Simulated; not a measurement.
# A Cu vacancy in cuprite Cu2O, 47 atoms, charge −1

Wanted: path and barrier of the jump (PBEsol and HSE06).

All numbers are computed with an electronic-structure code (PAW, plane waves).

## (1) Starting point

47 atoms (31 Cu, 16 O); a = 8.445 Å, b = 8.445 Å, c = 8.445 Å, α = 90.00°, β = 90.00°, γ = 90.00°. All atoms were shaken off their sites by about 0.02 Å along each axis. Defect site 1: (0.625, 0.625, 0.625).

Steps to follow: (2) PBEsol relaxation at the single k point (¼, ¼, ¼), on 1 × NVIDIA GB200 with 8 threads of Arm Neoverse-V2; (3) HSE06 single point at the single k point (¼, ¼, ¼), on 1 × NVIDIA GB200 with 8 threads of Arm Neoverse-V2; (4) PBEsol band at the single k point (¼, ¼, ¼), on 1 × NVIDIA GB200 with 8 threads of Arm Neoverse-V2; (5) HSE06 single point at the single k point (¼, ¼, ¼), on 1 × NVIDIA GB200 with 8 threads of Arm Neoverse-V2.

## (2) Relaxation of the positions (PBEsol)

Contents of in.yaml:

```yaml
crystal:
  lattice:
    - [8.444739, 0.000000, 0.000000]
    - [0.000000, 8.444739, 0.000000]
    - [0.000000, 0.000000, 8.444739]
  atoms:
    - { symbol: Cu, position: [0.126143, 0.123635, 0.124264] }
    - { symbol: Cu, position: [0.125110, 0.128393, 0.623862] }
    - { symbol: Cu, position: [0.127666, 0.625582, 0.123326] }
    - { symbol: Cu, position: [0.128323, 0.626300, 0.625891] }
    - { symbol: Cu, position: [0.627956, 0.128320, 0.127052] }
    - { symbol: Cu, position: [0.625548, 0.126020, 0.622932] }
    - { symbol: Cu, position: [0.623467, 0.622242, 0.123703] }
    - { symbol: Cu, position: [0.374679, 0.376584, 0.132012] }
    - { symbol: Cu, position: [0.375685, 0.373905, 0.625989] }
    - { symbol: Cu, position: [0.373579, 0.872616, 0.125624] }
    - { symbol: Cu, position: [0.377167, 0.876060, 0.625764] }
    - { symbol: Cu, position: [0.871614, 0.373055, 0.125394] }
    - { symbol: Cu, position: [0.875730, 0.374192, 0.620481] }
    - { symbol: Cu, position: [0.875385, 0.877554, 0.127931] }
    - { symbol: Cu, position: [0.876304, 0.873846, 0.626744] }
    - { symbol: Cu, position: [0.376739, 0.129004, 0.374367] }
    - { symbol: Cu, position: [0.374107, 0.122791, 0.877505] }
    - { symbol: Cu, position: [0.372175, 0.621598, 0.376380] }
    - { symbol: Cu, position: [0.379132, 0.624330, 0.871470] }
    - { symbol: Cu, position: [0.875607, 0.123715, 0.375724] }
    - { symbol: Cu, position: [0.876196, 0.127914, 0.873374] }
    - { symbol: Cu, position: [0.879413, 0.625104, 0.373188] }
    - { symbol: Cu, position: [0.876008, 0.625737, 0.875014] }
    - { symbol: Cu, position: [0.122597, 0.373778, 0.374641] }
    - { symbol: Cu, position: [0.121316, 0.373402, 0.877887] }
    - { symbol: Cu, position: [0.129986, 0.873887, 0.370671] }
    - { symbol: Cu, position: [0.126642, 0.872655, 0.875380] }
    - { symbol: Cu, position: [0.624594, 0.372791, 0.378313] }
    - { symbol: Cu, position: [0.623814, 0.375033, 0.874063] }
    - { symbol: Cu, position: [0.623884, 0.876521, 0.369622] }
    - { symbol: Cu, position: [0.624313, 0.877626, 0.875104] }
    - { symbol: O, position: [0.999751, 0.002699, 0.000492] }
    - { symbol: O, position: [0.002317, 0.004539, 0.499916] }
    - { symbol: O, position: [0.996751, 0.501496, 0.000914] }
    - { symbol: O, position: [0.003707, 0.500814, 0.498648] }
    - { symbol: O, position: [0.498998, 0.003440, 0.993100] }
    - { symbol: O, position: [0.500148, 0.001263, 0.497946] }
    - { symbol: O, position: [0.498241, 0.498331, 0.999512] }
    - { symbol: O, position: [0.500843, 0.498125, 0.497800] }
    - { symbol: O, position: [0.251967, 0.251601, 0.248492] }
    - { symbol: O, position: [0.250898, 0.248252, 0.745088] }
    - { symbol: O, position: [0.248494, 0.750441, 0.247390] }
    - { symbol: O, position: [0.253021, 0.749218, 0.750178] }
    - { symbol: O, position: [0.750233, 0.249811, 0.250893] }
    - { symbol: O, position: [0.752505, 0.246452, 0.746119] }
    - { symbol: O, position: [0.751753, 0.750346, 0.251382] }
    - { symbol: O, position: [0.749700, 0.752911, 0.752514] }
  symmetry: { detect: false }
kpoints:
  mp_grid: { grid: [1, 1, 1], shift: [0.25, 0.25, 0.25] }
hamiltonian:
  xc: pbesol
total_charge: -1
scf:
  occupations: { method: fermi_dirac, width: 0.01 }
relax:
  f_tol: 0.03
  max_steps: 80
  escape_saddle: false
  adjacent_minimum: "off"
output:
  forces: true
  eigenvalues: true
  populations: true
  charged_corrections: { epsilon: 7.5 }
```

Launch:

```console
dft run in.yaml --threads 8 --pin off --max-ram 118750MiB --runs-dir r --events-out ev --progress --plain --backend cuda --devices 0, --max-vram 170GiB
```

Further steps of the session: HSE06 on the final geometry; The band; Single point with HSE06.

What does the calculation give? Wanted: for each run, top filled to lowest empty.

As calculated:

| level | time | top filled to lowest empty (eV) |
| --- | --- | --- |
| PBEsol, relaxation | 3.9 s (GPU) | 1.15 |
| HSE06 | 14 s (GPU) | 2.71 |
| HSE06, at the band's top | 15 s (GPU) | 2.55 |

| quantity | value |
| --- | --- |
| relaxation | 5 recorded steps, 0.48 eV gained |
| largest shift | 0.18 Å (O47) |
| barrier forwards, backwards | 1.11, 1.10 eV |
| jump | Cu by 2.83 Å |
| band iterations | 20 |
| top less start by HSE06 | 1.27 eV |

**In words.** The relaxation lowers the energy by 0.48 eV; the largest shift is 0.18 Å (O47). The PBEsol barrier is 1.11 eV forwards and 1.10 eV back, about 43 times kT at 300 K, without charge corrections. The cell's size and k points aren't converged for it. The top is a first-order saddle. On the same two geometries HSE06 gives 1.27 eV. At the same k points, PBEsol gives a spacing 1.56 eV smaller than the 2.71 eV of HSE06. In a defect cell this spacing can involve defect levels, so it need not be the gap.
